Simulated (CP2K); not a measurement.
# C8H18S2 (SMILES CCCCSSCCCC): a first try and a second

Aim: energy and gradient of C8H18S2 at IPEA1-xTB.

Program for the calculation: CP2K 2026.2.

3 further runs of the same task are left out: 3 that didn't finish.

## Step 1: The molecule

The species is C8H18S2 (28 atoms), meant as a singlet with charge 0. SMILES: `CCCCSSCCCC`. The shape is that of a GFN2-xTB optimisation. This is a higher conformer, about 9 kJ/mol above the lowest found by a separate search.

Some bond lengths: C1–C2 1.523 Å, C2–C3 1.527 Å, C3–C4 1.519 Å, C4–S5 1.845 Å, S5–S6 2.026 Å, S6–C7 1.835 Å, C7–C8 1.518 Å, C8–C9 1.530 Å, C9–C10 1.524 Å, C1–H11 1.088 Å, C1–H12 1.087 Å, C1–H13 1.088 Å, C2–H14 1.093 Å, C2–H15 1.092 Å, C3–H16 1.092 Å, C3–H17 1.093 Å. Some angles: C1–C2–C3 111.6°, C2–C3–C4 112.7°, C3–C4–S5 110.4°, C4–S5–S6 102.6°, S5–S6–C7 102.9°, S6–C7–C8 112.7°, C7–C8–C9 112.5°, C8–C9–C10 113.0°, C1–C2–H14 109.4°, C1–C2–H15 109.4°.

## Step 2: The input as first written

File run.inp:

```
&GLOBAL
  PROJECT_NAME run
  RUNTYPE ENERGY_FORCE
  PRINT_LEVEL MEDIUM
&END GLOBAL
&FORCE_EVAL
  METHOD Quickstep
  &DFT
    &QS
      METHOD XTB
      EPS_DEFAULT 1.0E-10
      &XTB
        GFN_TYPE TBLITE
        &TBLITE
          METHOD IPEA1
        &END TBLITE
        CHECK_ATOMIC_CHARGES F
      &END XTB
    &END QS
    &POISSON
      PERIODIC NONE
      POISSON_SOLVER ANALYTIC
    &END POISSON
    &SCF
      SCF_GUESS ATOMIC
      EPS_SCF 1.0E-06
      MAX_SCF 150
      ADDED_MOS 2
      &DIAGONALIZATION
        ALGORITHM STANDARD
      &END DIAGONALIZATION
      &MIXING
        METHOD DIRECT_P_MIXING
        ALPHA 0.4
      &END MIXING
      &SMEAR ON
        METHOD FERMI_DIRAC
        ELECTRONIC_TEMPERATURE [K] 300
      &END SMEAR
    &END SCF
    &PRINT
      &MOMENTS
        PERIODIC F
        REFERENCE COM
        MAX_MOMENT 1
      &END MOMENTS
      &MO ON
        ENERGIES T
        OCCUPATION_NUMBERS T
        NDIGITS 6
        &EACH
          QS_SCF 0
        &END EACH
        ADD_LAST NUMERIC
      &END MO
      &HIRSHFELD OFF
      &END HIRSHFELD
    &END PRINT
  &END DFT
  &SUBSYS
    &CELL
      ABC 17.8 13.3 16.6
      PERIODIC NONE
    &END CELL
    &COORD
      C     -2.470060     0.110660    -2.795410
      C     -1.786690    -0.102990    -1.451120
      C     -2.790520    -0.479620    -0.363960
      C     -2.136430    -0.680540     0.992330
      S     -1.508210     0.925670     1.648200
      S     -0.174210     0.336540     3.054530
      C      1.437680     0.531980     2.198680
      C      1.616750    -0.448410     1.054000
      C      3.008300    -0.363980     0.423660
      C      3.242640     0.941040    -0.327900
      H     -2.982870    -0.795400    -3.111640
      H     -1.741180     0.376500    -3.557120
      H     -3.202040     0.912020    -2.726150
      H     -1.041110    -0.897000    -1.545320
      H     -1.271440     0.813840    -1.156810
      H     -3.547340     0.303770    -0.282460
      H     -3.296900    -1.407870    -0.641550
      H     -1.290100    -1.362880     0.929550
      H     -2.853140    -1.057550     1.721800
      H      2.173790     0.364030     2.984210
      H      1.493120     1.565730     1.864010
      H      1.456220    -1.461880     1.431720
      H      0.866370    -0.246030     0.285720
      H      3.765490    -0.479880     1.202420
      H      3.119790    -1.198620    -0.272460
      H      2.469300     1.092220    -1.078270
      H      4.206740     0.917770    -0.830370
      H      3.236040     1.790900     0.349740
    &END COORD
    &TOPOLOGY
      &CENTER_COORDINATES
      &END CENTER_COORDINATES
    &END TOPOLOGY
  &END SUBSYS
  &PRINT
    &FORCES ON
    &END FORCES
  &END PRINT
&END FORCE_EVAL
```

The run is started by

```bash
OMP_NUM_THREADS=1 cp2k.psmp run.inp > run.out
```

Standard output:

```text
Possible matches for unknown keyword

 RUNTYPE

   keyword RUN_TYPE in section %__ROOT__%GLOBAL score:  109
   enum RTP in section %__ROOT__%GLOBAL for keyword RUN_TYPE score:  106
   enum AUTO in section %__ROOT__%GLOBAL for keyword ELPA_KERNEL score:  105
   enum NONE in section %__ROOT__%GLOBAL for keyword RUN_TYPE score:  105
   enum PINT in section %__ROOT__%GLOBAL for keyword RUN_TYPE score:  105

 *******************************************************************************
 *   ___                                                                       *
 *  /   \                                                                      *
 * [ABORT]                                                                     *
 *  \___/           found an unknown keyword RUNTYPE in section GLOBAL         *
 *    |                                                                        *
 *  O/|                                                                        *
 * /| |                                                                        *
 * / \                                               input/input_parsing.F:253 *
 *******************************************************************************

 ===== Routine Calling Stack =====

            3 section_vals_parse
            2 section_vals_parse
            1 read_input

Program received signal SIGABRT: Process abort signal.
```

It took 0.48 s on 1 thread of Arm Neoverse N1, shared host; peak memory 0.13 GiB.

## Step 3: Diagnosis

The program refused the input.

The telling line is `Possible matches for unknown keyword`. What is wrong: the input text is malformed or holds a word that the program doesn't know.

## Step 4: Second attempt

File job.inp:

```
&GLOBAL
  PROJECT job
  RUN_TYPE ENERGY_FORCE
  PRINT_LEVEL MEDIUM
&END GLOBAL

&FORCE_EVAL
  METHOD Quickstep
  &DFT
    CHARGE 0
    MULTIPLICITY 1
    &QS
      METHOD XTB
      EPS_DEFAULT 1.0E-10
      &XTB
        GFN_TYPE TBLITE
        &TBLITE
          METHOD IPEA1
        &END TBLITE
        CHECK_ATOMIC_CHARGES F
      &END XTB
    &END QS
    &POISSON
      PERIODIC NONE
      POISSON_SOLVER ANALYTIC
    &END POISSON
    &SCF
      SCF_GUESS ATOMIC
      EPS_SCF 1.0E-06
      MAX_SCF 150
      ADDED_MOS 2
      LEVEL_SHIFT 0.5
      MAX_DIIS 12
      &DIAGONALIZATION
        ALGORITHM STANDARD
      &END DIAGONALIZATION
      &MIXING
        METHOD DIRECT_P_MIXING
        ALPHA 0.4
      &END MIXING
      &SMEAR ON
        METHOD FERMI_DIRAC
        ELECTRONIC_TEMPERATURE [K] 300
      &END SMEAR
    &END SCF
    &PRINT
      &MOMENTS
        PERIODIC F
        REFERENCE COM
        MAX_MOMENT 1
      &END MOMENTS
      &MO ON
        ENERGIES T
        OCCUPATION_NUMBERS T
        NDIGITS 6
        &EACH
          QS_SCF 0
        &END EACH
        ADD_LAST NUMERIC
      &END MO
      &HIRSHFELD OFF
      &END HIRSHFELD
    &END PRINT
  &END DFT
  &SUBSYS
    &CELL
      ABC [angstrom] 17.8 13.3 16.6
      PERIODIC NONE
    &END CELL
    &COORD
      C     -2.470060     0.110660    -2.795410
      C     -1.786690    -0.102990    -1.451120
      C     -2.790520    -0.479620    -0.363960
      C     -2.136430    -0.680540     0.992330
      S     -1.508210     0.925670     1.648200
      S     -0.174210     0.336540     3.054530
      C      1.437680     0.531980     2.198680
      C      1.616750    -0.448410     1.054000
      C      3.008300    -0.363980     0.423660
      C      3.242640     0.941040    -0.327900
      H     -2.982870    -0.795400    -3.111640
      H     -1.741180     0.376500    -3.557120
      H     -3.202040     0.912020    -2.726150
      H     -1.041110    -0.897000    -1.545320
      H     -1.271440     0.813840    -1.156810
      H     -3.547340     0.303770    -0.282460
      H     -3.296900    -1.407870    -0.641550
      H     -1.290100    -1.362880     0.929550
      H     -2.853140    -1.057550     1.721800
      H      2.173790     0.364030     2.984210
      H      1.493120     1.565730     1.864010
      H      1.456220    -1.461880     1.431720
      H      0.866370    -0.246030     0.285720
      H      3.765490    -0.479880     1.202420
      H      3.119790    -1.198620    -0.272460
      H      2.469300     1.092220    -1.078270
      H      4.206740     0.917770    -0.830370
      H      3.236040     1.790900     0.349740
    &END COORD
    &TOPOLOGY
      &CENTER_COORDINATES
      &END CENTER_COORDINATES
    &END TOPOLOGY
  &END SUBSYS
  &PRINT
    &FORCES ON
    &END FORCES
  &END PRINT
&END FORCE_EVAL
```

The run is started by

```bash
OMP_NUM_THREADS=1 cp2k.psmp -i job.inp -o job.out
```

Standard output:

```text
CP2K| version string:                                       CP2K version 2026.2
[...]
 GLOBAL| Method name                                                        CP2K
[...]
 GLOBAL| Run type                                                   ENERGY_FORCE
[...]
                             - Atoms:                                         28
[...]
                             - Spherical basis functions:                     94
[...]
 Number of electrons:                                                         62
[...]
  *** SCF run converged in    62 steps ***
[...]
  Fermi energy:                                                -0.27705091475023
[...]
 TB_DIPOLE| Moment [Debye]          0.73293827      -0.86805810      -1.25983913
 TB_DIPOLE| Derivative [a.u.]       0.00000000       0.00000000       0.00000000
[...]
 ENERGY| Total FORCE_EVAL ( QS ) energy [hartree]            -37.077481924744369
 FORCES| Atomic forces [hartree/bohr]
 FORCES|   Atom     x               y               z               |f|
 FORCES|      1 -1.66298820E-04 -8.65232819E-04  2.56839425E-03   2.71531437E-03
 FORCES|      2 -9.09519085E-04 -2.95323859E-04  3.79643140E-04   1.02886834E-03
 FORCES|      3  3.06525962E-03  3.86849548E-03  5.27838763E-03   7.22651021E-03
 FORCES|      4  3.57673486E-03  5.27285125E-03  2.97409386E-03   7.03144558E-03
 FORCES|      5 -4.35960534E-03 -1.15302204E-02 -5.63458679E-03   1.35536235E-02
 FORCES|      6  7.11394226E-03  5.87899257E-04 -6.00506640E-03   9.32816287E-03
 FORCES|      7 -4.36014217E-03 -6.15395969E-04  2.90759411E-03   5.27670877E-03
 FORCES|      8 -3.23656040E-03  3.15779000E-03  2.61051319E-03   5.22127763E-03
 FORCES|      9 -4.06811246E-04  1.15744803E-03  1.02326291E-03   1.59757576E-03
 FORCES|     10 -1.38650713E-03 -2.69905334E-03  2.04787795E-03   3.66075061E-03
 FORCES|     11 -1.51418315E-03 -2.78869343E-03 -1.15339711E-03   3.37637181E-03
 FORCES|     12  2.87791946E-03  9.34746618E-04 -2.64502067E-03   4.01899316E-03
 FORCES|     13 -2.42208836E-03  2.72573559E-03 -2.18530189E-05   3.64645363E-03
[...]
```

It took 0.93 s on 1 thread of Arm Neoverse N1, shared host; peak memory 0.14 GiB.

## Step 5: What came out

At IPEA1-xTB:

```
                                 quantity         value
                             total energy  -37.07748 Eh
dipole moment (from atomic charges alone)        1.70 D
                              HOMO energy     -10.68 eV
                              LUMO energy      -6.66 eV
                            HOMO–LUMO gap       4.02 eV
                 largest force on an atom    0.697 eV/Å
```

The dipole comes from point charges on the atoms alone, without atomic dipoles, so it is partial. The largest force is 0.70 eV/Å: the shape isn't a stationary point for this species at this level.
